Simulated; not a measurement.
# LuInPd: the cost of one run

Computed with an electronic-structure code (DFT r²SCAN, scalar-relativistic, plane waves, PAW (the target; the first runs use scalar-relativistic PBE), unless a step's input says otherwise).

## 1. The structure to begin with

Symmetry: P-62m, No. 189, hexagonal system. The conventional cell has a = 7.623 Å, b = 7.623 Å, c = 3.709 Å, α = 90.00°, β = 90.00°, γ = 120.00°. Lu (site symmetry m2m) has 5 Pd at 2.97 to 3.09 Å and 6 In at 3.13 to 3.29 Å as nearest neighbours. Around In (site symmetry m2m) lie 4 Pd at 2.73 to 2.84 Å and 2 Lu at 3.13 Å. Pd (site symmetry -6) has 3 In at 2.84 Å and 6 Lu at 2.97 Å as nearest neighbours. Around Pd (site symmetry -62m) lie 6 In at 2.73 Å and 3 Lu at 3.09 Å.

As a file:

```
CELL_PARAMETERS angstrom
7.62259 0.00000 0.00000
-3.81129 6.60135 0.00000
0.00000 0.00000 3.70943
ATOMIC_POSITIONS crystal
Lu 0.00000 0.40600 0.50000
Lu 0.59400 0.59400 0.50000
Lu 0.40600 0.00000 0.50000
In 0.00000 0.73632 0.00000
In 0.26368 0.26368 0.00000
In 0.73632 0.00000 0.00000
Pd 0.33333 0.66667 0.00000
Pd 0.66667 0.33333 0.00000
Pd 0.00000 0.00000 0.50000
```

## 2. Full relaxation (PBE, 4×4×6 mesh)

Input file input.yaml:

```yaml
crystal:
  lattice:
    - [7.6225880412, 0.0, 0.0]
    - [-3.8112940206, 6.6013548863, 0.0]
    - [0.0, 0.0, 3.70943057]
  atoms:
    - { symbol: Lu, position: [0.0, 0.40600151, 0.5] }
    - { symbol: Lu, position: [0.59399849, 0.59399849, 0.5] }
    - { symbol: Lu, position: [0.40600151, 0.0, 0.5] }
    - { symbol: In, position: [0.0, 0.73631896, 0.0] }
    - { symbol: In, position: [0.26368104, 0.26368104, 0.0] }
    - { symbol: In, position: [0.73631896, 0.0, 0.0] }
    - { symbol: Pd, position: [0.33333333, 0.66666667, 0.0] }
    - { symbol: Pd, position: [0.66666667, 0.33333333, 0.0] }
    - { symbol: Pd, position: [0.0, 0.0, 0.5] }
basis:
  ecutwfc: 420
  ecutrho_ratio: 4
kpoints:
  mp_grid: { grid: [4, 4, 6] }
hamiltonian:
  xc: pbe
scf:
  occupations: { method: gaussian, width: 0.05 }
output:
  forces: true
  stress: true
  eigenvalues: true
relax:
  f_tol: 0.03
  max_steps: 60
  cell: { stress_tol: 0.3 }
```

Run with:

```
$ dft run input.yaml --threads 2 --pin off --max-ram 5120MiB --backend cpu --events-out ev --progress --plain --runs-dir out
```

What time and memory should one allow on 2 threads of Arm Neoverse N1, shared host?

About 3.3 min, with a peak of 0.67 GiB.
